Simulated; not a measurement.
# LiBe4N3: what a guessed cell relaxes into

Where does this trial cell of LiBe4N3 go when cell and atoms are let free?

Program: an electronic-structure code. Level of theory: DFT PBE, scalar-relativistic, plane waves, PAW. These are calculated values, not measurements.

**1. The structure to begin with**

The structure is tetragonal, space group P4/mmm (No. 123). Conventional cell: a = 3.590 Å, b = 3.590 Å, c = 6.707 Å, α = 90.00°, β = 90.00°, γ = 90.00°. Li (site symmetry 4/mmm) has 8 N at 2.71 Å and 8 Be at 2.79 Å as nearest neighbours. Around Be (site symmetry 2mm) lie 4 N at 2.14 to 2.17 Å and 5 Be at 2.45 to 2.54 Å. N (site symmetry 4/mmm) has 8 Be at 2.17 Å as nearest neighbours. N (site symmetry 4mm) is surrounded by 1 N at 1.91 Å and 4 Be at 2.14 Å and 4 Li at 2.71 Å.

Structure file:

```cif
data_structure
_symmetry_space_group_name_H-M 'P 1'
_symmetry_Int_Tables_number 1
_cell_length_a 3.5903
_cell_length_b 3.5903
_cell_length_c 6.7072
_cell_angle_alpha 90.000
_cell_angle_beta 90.000
_cell_angle_gamma 90.000
_cell_volume 86.46
loop_
_atom_site_label
_atom_site_type_symbol
_atom_site_fract_x
_atom_site_fract_y
_atom_site_fract_z
_atom_site_occupancy
Li1 Li 0.00000 0.00000 0.00000 1
Be1 Be 0.00000 0.50000 0.31760 1
Be2 Be 0.50000 0.00000 0.31760 1
Be3 Be 0.00000 0.50000 0.68240 1
Be4 Be 0.50000 0.00000 0.68240 1
N1 N 0.00000 0.00000 0.50000 1
N2 N 0.50000 0.50000 0.14270 1
N3 N 0.50000 0.50000 0.85730 1
```

The cell is invented: species swapped into a database cell of BaMg4Si3 (P4/mmm, No. 123), with Li on the Ba sites, Be on the Mg sites and N on the Si sites. The dimensions are guesses.

**2. Probe: one point on a coarse mesh**

input.yaml reads:

```yaml
crystal:
  lattice:
    - [3.59026777, 0.0, 0.0]
    - [0.0, 3.59026777, 0.0]
    - [0.0, 0.0, 6.70717932]
  atoms:
    - { symbol: Li, position: [0.0, 0.0, 0.0] }
    - { symbol: Be, position: [0.0, 0.5, 0.31760001] }
    - { symbol: Be, position: [0.5, 0.0, 0.31760001] }
    - { symbol: Be, position: [0.0, 0.5, 0.68239999] }
    - { symbol: Be, position: [0.5, 0.0, 0.68239999] }
    - { symbol: "N", position: [0.0, 0.0, 0.5] }
    - { symbol: "N", position: [0.5, 0.5, 0.1427] }
    - { symbol: "N", position: [0.5, 0.5, 0.8573] }
basis:
  ecutwfc: 420
kpoints:
  mp_grid: { grid: [6, 6, 4] }
hamiltonian:
  xc: pbe
scf:
  occupations: { method: gaussian, width: 0.1 }
  lower_state_search: "off"
output:
  forces: true
  stress: true
  eigenvalues: true
```

The run is started by

```bash
dft run input.yaml --threads 1 --pin off --max-ram 2048MiB --backend cpu --events-out ev --progress --plain --runs-dir out
```

The log of the run, cut to the lines that bear on the results:

```text
Warning: RAYON_NUM_THREADS=1 ignored (pool sized by the plan → 1); use --threads N
[...]
Pseudopotentials: kind: paw
Pseudopotential: Li, paw, valence charge 3, recommended cutoff 420 eV (normal), Li.paw
Pseudopotential: Be, paw, valence charge 2, recommended cutoff 420 eV (normal), Be.paw
Pseudopotential: N, paw, valence charge 5, recommended cutoff 420 eV (normal), N.paw
Functional definition: PBE
[...]
Crystal: 8 atoms, lattice volume = 86.456 Å³
Basis set: ecut = 420 eV, 1659 PW (Γ), exchange–correlation on 48×48×90 points (8 copies of the dense FFT grid, shifted against one another)
Bands: 21, of which v1, the nominal top of the filled ones, is band 13 counted from 1 (12 counted from 0)
Symmetry: 16 space group operations
[...]
  atom   3  Be     0.00000000     0.00000000    -0.43884293
  atom   4  Be     0.00000000     0.00000000     0.43884293
  atom   5  Be     0.00000000     0.00000000     0.43884293
  atom   6  N     -0.00000000     0.00000000     0.00000000
  atom   7  N      0.00000000     0.00000000     5.26480581
  atom   8  N      0.00000000     0.00000000    -5.26480581
[...]
--- Stress (GPa, compression-positive) ---
      -38.398064       0.000000       0.000000
        0.000000     -38.398064       0.000000
        0.000000       0.000000     -10.348523
  P = ⅓ Tr σ = -29.0482 GPa (-290.482 kbar)
--- Band table (eV; the first three rows and the last of 30) ---
  k-point 0: bands = ["-41.8944", "-10.2280", "-9.3035", "-7.6130", "0.1725", "0.1858", "0.7438", "0.7438", "2.7213", "2.7213", "3.2418", "3.2418", "4.9956", "5.1511", "6.5324", "7.3772", "7.5705", "9.6558", "9.9297", "9.9297"]
[...]
```

Wall time 2.1 s (1 thread of Intel Xeon 6975P-C (Granite Rapids), shared host); peak memory 0.37 GiB.

The probe gives pressure -29.0 GPa, largest force 5.26 eV/Å, gap on this mesh none (metal). A guess like this is first relaxed loosely on the coarse mesh.

**3. Spin check on a coarse mesh**

Edit input.yaml of step 2 so:

```diff
@@ -11,5 +11,5 @@
     - { symbol: Be, position: [0.5, 0.0, 0.68239999] }
-    - { symbol: "N", position: [0.0, 0.0, 0.5] }
-    - { symbol: "N", position: [0.5, 0.5, 0.1427] }
-    - { symbol: "N", position: [0.5, 0.5, 0.8573] }
+    - { symbol: "N", position: [0.0, 0.0, 0.5], spin: 1.0 }
+    - { symbol: "N", position: [0.5, 0.5, 0.1427], spin: 1.0 }
+    - { symbol: "N", position: [0.5, 0.5, 0.8573], spin: 1.0 }
 basis:
@@ -27 +27,4 @@
   eigenvalues: true
+  populations: true
+magnetization:
+  spin_polarized: true
```

The run is started by

```bash
dft run input.yaml --threads 1 --pin off --max-ram 2048MiB --backend cpu --events-out ev --progress --plain --runs-dir out
```

The log of the run, cut to the lines that bear on the results:

```text
[...]
SCF converged after 17 iterations
Magnetization: -0.0000 μB (13.0000 up, 13.0000 down)
Absolute magnetization: 0.0000 μB (∫|ρ↑−ρ↓|, with the PAW one-centre terms)
Spin contamination: 0.0000 ħ² per cell (⟨S²⟩ above its minimum at these occupations)
[...]
Free energy (F): -1724.524710 eV
[...]
E sigma→0 (E₀):  -1724.523645 eV
Entropy (-TS):   -0.002130 eV (-0.266 meV/atom)
Fermi energy:    5.627250 eV
[...]
--- Band table (eV; the first three rows and the last of 60) ---
[... band rows left out ...]
[...]
--- Löwdin populations: 8 sites ---
  site symbol       q [e]    m [muB]
     0     Li      2.3944    -0.0000
     1     Be      0.7324    -0.0000
     2     Be      0.7324    -0.0000
     3     Be      0.7324    -0.0000
     4     Be      0.7324    -0.0000
     5      N      6.5738     0.0000
     6      N      6.2359     0.0000
     7      N      6.2359     0.0000
  spilling = 0.062702 (of n_electrons = 26.000000)
```

Run time: 7.1 s. Hardware: 1 thread of Intel Xeon 6975P-C (Granite Rapids), shared host; peak memory 0.4 GiB.

Per atom:

```csv
atom,Löwdin electrons
Li1,2.39
Be2,0.73
Be3,0.73
Be4,0.73
Be5,0.73
N6,6.57
N7,6.24
N8,6.24
```

The Löwdin counts miss 1.63 of the 26 electrons, which the atomic orbitals do not span, so they are no charges.

The same cell is solved with trial moments on N. The largest site moment that stays is 0.00 μB and the cell's total 0.00 μB. The workflow keeps spin only above 0.25 μB on a site, so the next run goes without spin.

(Continued in part 2 of 3.)
